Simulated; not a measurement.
**EuN: response to strain**

Aim: deform EuN (z strained by +1 % at fixed volume) and compute stress, forces and field gradients with LAPW, PAW and all-electron datasets made for the crystal.

Method: DFT PBE, scalar-relativistic.

1 further run of the same task is left out (set aside as unsound or not needed).

**1. The system as given**

The structure is cubic, space group Fm-3m (No. 225). Conventional cell: a = 5.042 Å, b = 5.042 Å, c = 5.042 Å, α = 90.00°, β = 90.00°, γ = 90.00°. Around Eu (site symmetry m-3m) lie 6 N at 2.52 Å. Around N (site symmetry m-3m) lie 6 Eu at 2.52 Å.

Structure file:

```xyz
2
Lattice="0.0000 2.5209 2.5209 2.5209 0.0000 2.5209 2.5209 2.5209 0.0000" Properties=species:S:1:pos:R:3 pbc="T T T"
Eu    0.0000    0.0000    0.0000
N     2.5209    2.5209    2.5209
```

Atoms are numbered in the order of the input: Eu1, N2.

**2. After the deformation**

Space group Fm-3m before, I4/mmm after.

**3. Full-potential LAPW**

input.yaml reads:

```yaml
crystal:
  lattice:
    - [0.0, 2.5084017206, 2.5461216553]
    - [2.5084017206, 0.0, 2.5461216553]
    - [2.5084017206, 2.5084017206, 0.0]
  atoms:
    - { symbol: Eu, position: [0.0, 0.0, 0.0], spin: 7.0 }
    - { symbol: "N", position: [0.5, 0.5, 0.5] }
magnetization:
  spin_polarized: true
kpoints:
  mp_grid: { grid: [11, 11, 11] }
scf:
  occupations: { method: fermi_dirac, width: 0.05 }
hamiltonian:
  xc: pbe
  pseudopotentials: { kind: all_electron, lapw: { basis_error: 0.001 } }
output:
  forces: true
  stress: true
  eigenvalues: true
```

Log (excerpt; [...] marks lines left out):

```text
LAPW: plane waves up to 8.842 Å⁻¹, error target 1.0e-3 eV per atom; small_component_spin mean_spin; N in spheres of 1.025 Å, 7 of its electrons in bands, Dirac shells []; Eu in spheres of 1.483 Å, 35 of its electrons in bands, Dirac shells []
[...]
Pseudopotentials: kind: all_electron
Pseudopotential: Eu, LAPW, valence charge 35, Koelling and Harmon's equation, gaussian nucleus
Pseudopotential: N, LAPW, valence charge 7, Koelling and Harmon's equation, gaussian nucleus
Functional definition: PBE
[...]
Crystal: 2 atoms, lattice volume = 32.041 Å³
Basis set: ecut = 297.8947211288228 eV, 347 PW (Γ), FFT grids on a1−a2, a2, a3, exchange–correlation at level 2
Bands: 30, of which v1, the nominal top of the filled ones, is band 21 counted from 1 (20 counted from 0)
Symmetry: 16 space group operations
Space group: I4/mmm (ITA 139), of the structure as read, at distance tolerance 3.2e-5 Å
Magnetic group: BNS 139.531 (UNI 1191), of the structure as read, at distance tolerance 3.2e-5 Å
k-points: 126 of 1331
[...]
Starting moments: Σ|m| = 7 μB on 1 of 2 sites
[...]
SCF iter   1: F=—  HF=-296561.916300 eV  |F-HF|=—  |Δ(HF+E_count)|=         —  Δρ=6.06e-2 (↑6.06e-2 ↓4.22e-2)  dr2=5.29e0  dr2_m=3.64e-2  M=6.870 μB ∫|m|=6.870 μB  β_m=0.30  ethr=1.26e-2  ⟨swp⟩=2.0  Hψ=46625  notcnv=0
[...]
spin=Collinear: Kerker preconditioning applied to the charge; magnetization (m = ρ↑ − ρ↓) channel mixes plain (no charge-response kernel on spin).
[...]
the basis was enlarged: its passes take 2.4 MiB over the memory plan, 2 of 2 planned eigensolver slots
[...]
SCF iter  14: F=-296563.363540 eV  HF=-296563.363540 eV  |F-HF|=4.92e-8  |Δ(HF+E_count)|=   4.37e-9  Δρ=3.30e-6 (↑3.30e-6 ↓5.83e-7)  dr2=4.56e-9  dr2_m=8.86e-10  M=6.000 μB ∫|m|=6.804 μB  ethr=1.41e-11  ⟨swp⟩=2.6  Hψ=22182  notcnv=0
[...]
SCF converged after 14 iterations
Magnetization: 6.0000 μB (24.0000 up, 18.0000 down)
Absolute magnetization: 6.8044 μB (∫|ρ↑−ρ↓|)
Spin contamination: 0.2353 ħ² per cell (⟨S²⟩ above its minimum at these occupations)
Per-site moments (μB) at R_I (Å): [(6.30901811814708, 1.4831590973353441), (-0.38078349996370964, 1.0252425858865575)]
Free energy (F): -296563.363540 eV
[...]
E sigma→0 (E₀):  -296563.350894 eV
Entropy (-TS):   -0.025291 eV (-12.646 meV/atom)
Fermi energy:    15.627418 eV
[...]
--- Forces (eV/Å), atoms counted from 1 ---
  atom   1  Eu     0.00000000     0.00000000     0.00000000
  atom   2  N      0.00000000     0.00000000    -0.00000000
[...]
--- Stress (GPa, compression-positive) ---
        0.958119       0.000000       0.000000
        0.000000       0.958119      -0.000000
        0.000000      -0.000000      -1.189872
  P = ⅓ Tr σ = 0.2421 GPa (2.421 kbar)
--- Band table (eV; the first three rows and the last of 252) ---
[...]
```

It took 1.8 min on 1 thread, shared host.

Read from it: pressure 0.24 GPa; no gap; spin moments Eu1 6.31, N2 -0.38 μB.

**4. Frozen-core PAW**

input.yaml: that of step 3 with these lines changed.

```diff
@@ -16,3 +16,3 @@
   xc: pbe
-  pseudopotentials: { kind: all_electron, lapw: { basis_error: 0.001 } }
+  pseudopotentials: { kind: paw }
 output:
@@ -21 +21,2 @@
   eigenvalues: true
+  efg: { contact_densities: true }
```

Log:

```text
Eu: output.efg is read without spin–orbit coupling, which moves field gradients at and beside such atoms by some per cent and up to a factor of two; PAW files take it under magnetization.noncollinear and magnetization.spin_orbit
Engine: dft
Pseudopotentials: kind: paw
Pseudopotential: Eu, paw, valence charge 17, recommended cutoff 420 eV (normal)
Pseudopotential: N, paw, valence charge 5, recommended cutoff 420 eV (normal)
[... 1 set-up line as earlier in the session ...]
  parameter kappa = 0.804
  parameter beta = 0.06672455060314922
  exchange = pbe_x(kappa = kappa, mu = beta*pi^2/3)
  correlation = pbe_c(beta = beta)
Crystal: 2 atoms, lattice volume = 32.041 Å³
Basis set: ecut = 420 eV, 617 PW (Γ), exchange–correlation on 48×48×48 points (8 copies of the dense FFT grid, shifted against one another)
Bands: 19, of which v1, the nominal top of the filled ones, is band 11 counted from 1 (10 counted from 0)
[... 2 set-up lines as earlier in the session ...]
Magnetic group: BNS 139.531 (UNI 1191), of the structure as read, at distance tolerance 3.2e-5 Å
k-points: 126 of 1331
Non-local potential: Eu, projectors of the file, l = 0: 3, l = 1: 2, l = 2: 2, l = 3: 3
Non-local potential: N, projectors of the file, l = 0: 2, l = 1: 2, l = 2: 1
PAW form: soft (Blöchl's): semilocal exchange-correlation on the pseudo side does not see the compensation charge
PAW one-centre angular grid: Eu, 590 points (default); XC on 64 Gauss nodes
PAW one-centre angular grid: N, 110 points (default); XC on 64 Gauss nodes
Initial density: superposition of atomic densities (chi_scale 0.1, normalization cell)
Starting moments: Σ|m| = 7 μB on 1 of 2 sites
Initial wavefunctions: pseudopotential atomic-orbital guess
Functional: x = pbe(κ = 0.804, μ = 0.2195149727645171), c = pbe(β = 0.06672455060314922)
SCF iter   1: F=—  HF=-9154.140508 eV  |F-HF|=—  |Δ(HF+E_count)|=         —  Δρ=8.14e-2 (↑7.06e-2 ↓8.14e-2)  dr2=9.82e0  dr2_m=1.75e-1  M=6.000 μB ∫|m|=6.336 μB  β_m=0.30  ethr=3.10e-3  ⟨swp⟩=5.8  Hψ=20077  notcnv=0
Mixer restart at iter 1: flushing history
preconditioner: auto → Kerker (q_TF=auto, 2.563 Å⁻¹)  [metal: Δε(μ)=0.001 eV  Ē_g=12.366 eV  σ=0.050 eV  W_gap=0.00  n_scr=14 (ndim 8)  ℏωp=29.3 eV  f_vac=0.000  D(μ)=5.11/eV (n_scr^D=64)]
spin=Collinear: Kerker preconditioning applied to the charge; magnetization (m = ρ↑ − ρ↓) channel mixes plain (no charge-response kernel on spin).
SCF iter   2: F=—  HF=-9152.715597 eV  |F-HF|=—  |Δ(HF+E_count)|=    1.42e0  Δρ=4.26e-2 (↑2.92e-2 ↓4.26e-2)  dr2=2.18e0  dr2_m=9.82e-2  M=6.000 μB ∫|m|=6.477 μB  β_m=0.41  ethr=3.10e-3  ⟨swp⟩=2.7  Hψ=10700  notcnv=0  defer=357
SCF iter   3: F=—  HF=-9152.372382 eV  |F-HF|=—  |Δ(HF+E_count)|=   3.43e-1  Δρ=1.76e-2 (↑1.76e-2 ↓1.63e-2)  dr2=1.67e-1  dr2_m=2.70e-2  M=6.000 μB ∫|m|=6.606 μB  β_m=0.60  ethr=3.10e-3  ⟨swp⟩=2.2  Hψ=8091  notcnv=0  defer=356
SCF iter   4: F=—  HF=-9152.390462 eV  |F-HF|=—  |Δ(HF+E_count)|=         —  Δρ=9.52e-3 (↑9.52e-3 ↓6.15e-3)  dr2=3.59e-2  dr2_m=9.57e-3  M=6.000 μB ∫|m|=6.707 μB  β_m=0.60  ethr=7.61e-4  ⟨swp⟩=2.2  Hψ=7704  notcnv=0  defer=362
Mixer restart at iter 4: flushing history
SCF iter   5: F=—  HF=-9152.404595 eV  |F-HF|=—  |Δ(HF+E_count)|=   1.41e-2  Δρ=4.47e-3 (↑4.47e-3 ↓3.43e-3)  dr2=1.11e-2  dr2_m=1.79e-3  M=6.000 μB ∫|m|=6.725 μB  β_m=0.77  ethr=1.63e-4  ⟨swp⟩=2.7  Hψ=8333  notcnv=0  defer=362
SCF iter   6: F=—  HF=-9152.416015 eV  |F-HF|=—  |Δ(HF+E_count)|=   1.14e-2  Δρ=5.41e-3 (↑5.41e-3 ↓1.39e-3)  dr2=9.91e-3  dr2_m=2.03e-3  M=6.000 μB ∫|m|=6.770 μB  β_m=0.74  ethr=5.03e-5  ⟨swp⟩=2.3  Hψ=7556  notcnv=0  defer=362
SCF iter   7: F=—  HF=-9152.423761 eV  |F-HF|=—  |Δ(HF+E_count)|=   7.75e-3  Δρ=1.53e-3 (↑1.53e-3 ↓8.82e-4)  dr2=2.29e-3  dr2_m=8.44e-5  M=6.000 μB ∫|m|=6.794 μB  β_m=0.87  ethr=4.50e-5  ⟨swp⟩=2.3  Hψ=9847  notcnv=0  defer=362
SCF iter   8: F=—  HF=-9152.424052 eV  |F-HF|=—  |Δ(HF+E_count)|=   2.91e-4  Δρ=3.75e-4 (↑3.75e-4 ↓3.10e-4)  dr2=1.42e-4  dr2_m=7.57e-6  M=6.000 μB ∫|m|=6.801 μB  β_m=0.94  ethr=1.04e-5  ⟨swp⟩=2.1  Hψ=8489  notcnv=0  defer=362
SCF iter   9: F=—  HF=-9152.424111 eV  |F-HF|=—  |Δ(HF+E_count)|=   5.93e-5  Δρ=1.81e-4 (↑1.81e-4 ↓9.54e-5)  dr2=2.04e-5  dr2_m=1.20e-6  M=6.000 μB ∫|m|=6.801 μB  β_m=0.97  ethr=6.46e-7  ⟨swp⟩=2.0  Hψ=7532  notcnv=0  defer=362
SCF iter  10: F=—  HF=-9152.422188 eV  |F-HF|=—  |Δ(HF+E_count)|=   1.92e-3  Δρ=4.50e-5 (↑4.50e-5 ↓3.17e-5)  dr2=2.00e-6  dr2_m=4.88e-8  M=6.000 μB ∫|m|=6.800 μB  β_m=0.98  ethr=9.29e-8  ⟨swp⟩=2.2  Hψ=7367  notcnv=0  defer=362
SCF iter  11: F=—  HF=-9152.422189 eV  |F-HF|=—  |Δ(HF+E_count)|=   7.91e-7  Δρ=6.75e-6 (↑6.75e-6 ↓6.06e-6)  dr2=2.91e-8  dr2_m=1.14e-9  M=6.000 μB ∫|m|=6.800 μB  β_m=0.99  ethr=9.08e-9  ⟨swp⟩=2.1  Hψ=6114  notcnv=0  defer=362
SCF iter  12: F=-9152.422189 eV  HF=-9152.422189 eV  |F-HF|=1.78e-8  |Δ(HF+E_count)|=   4.25e-8  Δρ=7.52e-6 (↑7.52e-6 ↓1.42e-6)  dr2=1.81e-8  dr2_m=4.16e-9  M=6.000 μB ∫|m|=6.800 μB  ethr=1.32e-10  ⟨swp⟩=6.5  Hψ=23333  notcnv=0
SCF 1 converged in 12 iterations: F = -9152.422189 eV  dr2 = 1.81e-8
SCF converged after 12 iterations
Magnetization: 6.0000 μB (14.0000 up, 8.0000 down)
Absolute magnetization: 6.8003 μB (∫|ρ↑−ρ↓|, with the PAW one-centre terms)
Spin contamination: 0.2326 ħ² per cell (⟨S²⟩ above its minimum at these occupations)
Per-site moments (μB) at R_I (Å): [(6.1565037000536655, 1.0347157097475002), (-0.3933593796937768, 1.0347157097475002)]
Free energy (F): -9152.422189 eV
Harris-Foulkes:  -9152.422189 eV  (|F-HF|=1.78e-8)
Internal energy: -9152.396705 eV  (E = F + TS)
E sigma→0 (E₀):  -9152.409447 eV
Entropy (-TS):   -0.025484 eV (-12.742 meV/atom)
Fermi energy:    13.293925 eV
--- Per-component energies (eV) ---
  E_band       = 70.307722
  E_kinetic    = 495.701396
  E_local      = -1737.262542  (includes V_loc(G=0)·N_el)
  E_nonlocal   = 486.551115
  E_hartree    = 666.331453
  E_xc         = -245.749519
  E_vxc        = -290.024897  (∫ρ·V_xc dr)
  E_paw        = -6497.686050  (= ΣΔE_a)
  E_vpaw       = -217.325770  (= ΣTr[D̂ρ^β])
  E_aug_tail   = 0.000092  (compensation charges beyond the density's cutoff)
  E_ewald      = -2320.282650
  E_smearing   = -0.025484  (= −TS)
  E_closure    = -0.000000  (closes the sum)
  Σ components = -9152.422189   (vs F -9152.422189, Δ=0.00e0)
--- Forces (eV/Å), atoms counted from 1 ---
  atom   1  Eu    -0.00000000     0.00000000     0.00000000
  atom   2  N      0.00000000     0.00000000    -0.00000000
  max |Σ_I F_I| component: 5.52e-30 eV/Å
--- Stress (GPa, compression-positive) ---
        0.775598       0.000000       0.000000
        0.000000       0.775598       0.000000
        0.000000       0.000000      -1.371371
  P = ⅓ Tr σ = 0.0599 GPa (0.599 kbar)
--- PAW observables at the nuclei: V_zz in 10²¹ V/m², potentials from the cell's mean, atoms counted from 1 ---
  atom   1  Eu V_zz =    +2.792750   η = 0.0000   by run symmetry: allowed
            electrostatic potential = -11498.989122 V   contact ρ = 3677866.546001 e/Å³   contact ρ_s (e/Å³): all electrons +5.213544, valence +61.414190
  atom   2  N  V_zz =    +0.313584   η = 0.0000   by run symmetry: allowed
            electrostatic potential = -522.568911 V   contact ρ = 1416.823711 e/Å³   contact ρ_s (e/Å³): all electrons -0.595940, valence -0.977745
--- Band table (eV; the first three rows and the last of 252) ---
  k-point 0 ↑: bands = ["-27.2563", "-5.3928", "-5.3928", "-5.3911", "0.9535", "12.0215", "12.0340", "12.0340", "12.7215", "12.9988", "13.0054", "13.0054", "14.6478", "14.7188", "14.7188", "16.4763", "16.6139", "16.6139", "17.0618"]
  k-point 1 ↑: bands = ["-27.2479", "-5.5186", "-5.4007", "-5.3997", "1.1081", "11.8848", "11.9946", "12.0031", "12.7261", "12.9794", "12.9831", "13.0041", "14.2320", "14.3790", "14.4180", "16.6725", "16.7914", "16.8413", "17.6045"]
  k-point 2 ↑: bands = ["-27.2252", "-5.8331", "-5.4247", "-5.4181", "1.5008", "11.4306", "11.8935", "11.9037", "12.7422", "12.9300", "12.9313", "13.0055", "13.5996", "13.8201", "13.8524", "16.9721", "17.3834", "17.4280", "18.7137"]
  k-point 125 ↓: bands = ["-24.3085", "-4.4302", "-3.8138", "-3.6970", "0.8419", "12.5161", "12.5789", "12.7189", "14.6367", "17.2870", "17.3376", "17.4111", "17.4170", "17.5771", "17.8170", "17.8786", "21.3391", "22.0020", "22.3201"]
```

Run time: 18 s. Hardware: 1 thread, shared host.

Result: pressure 0.06 GPa; no gap; spin moments Eu1 6.16, N2 -0.39 μB.

[end of part 1 of 2]
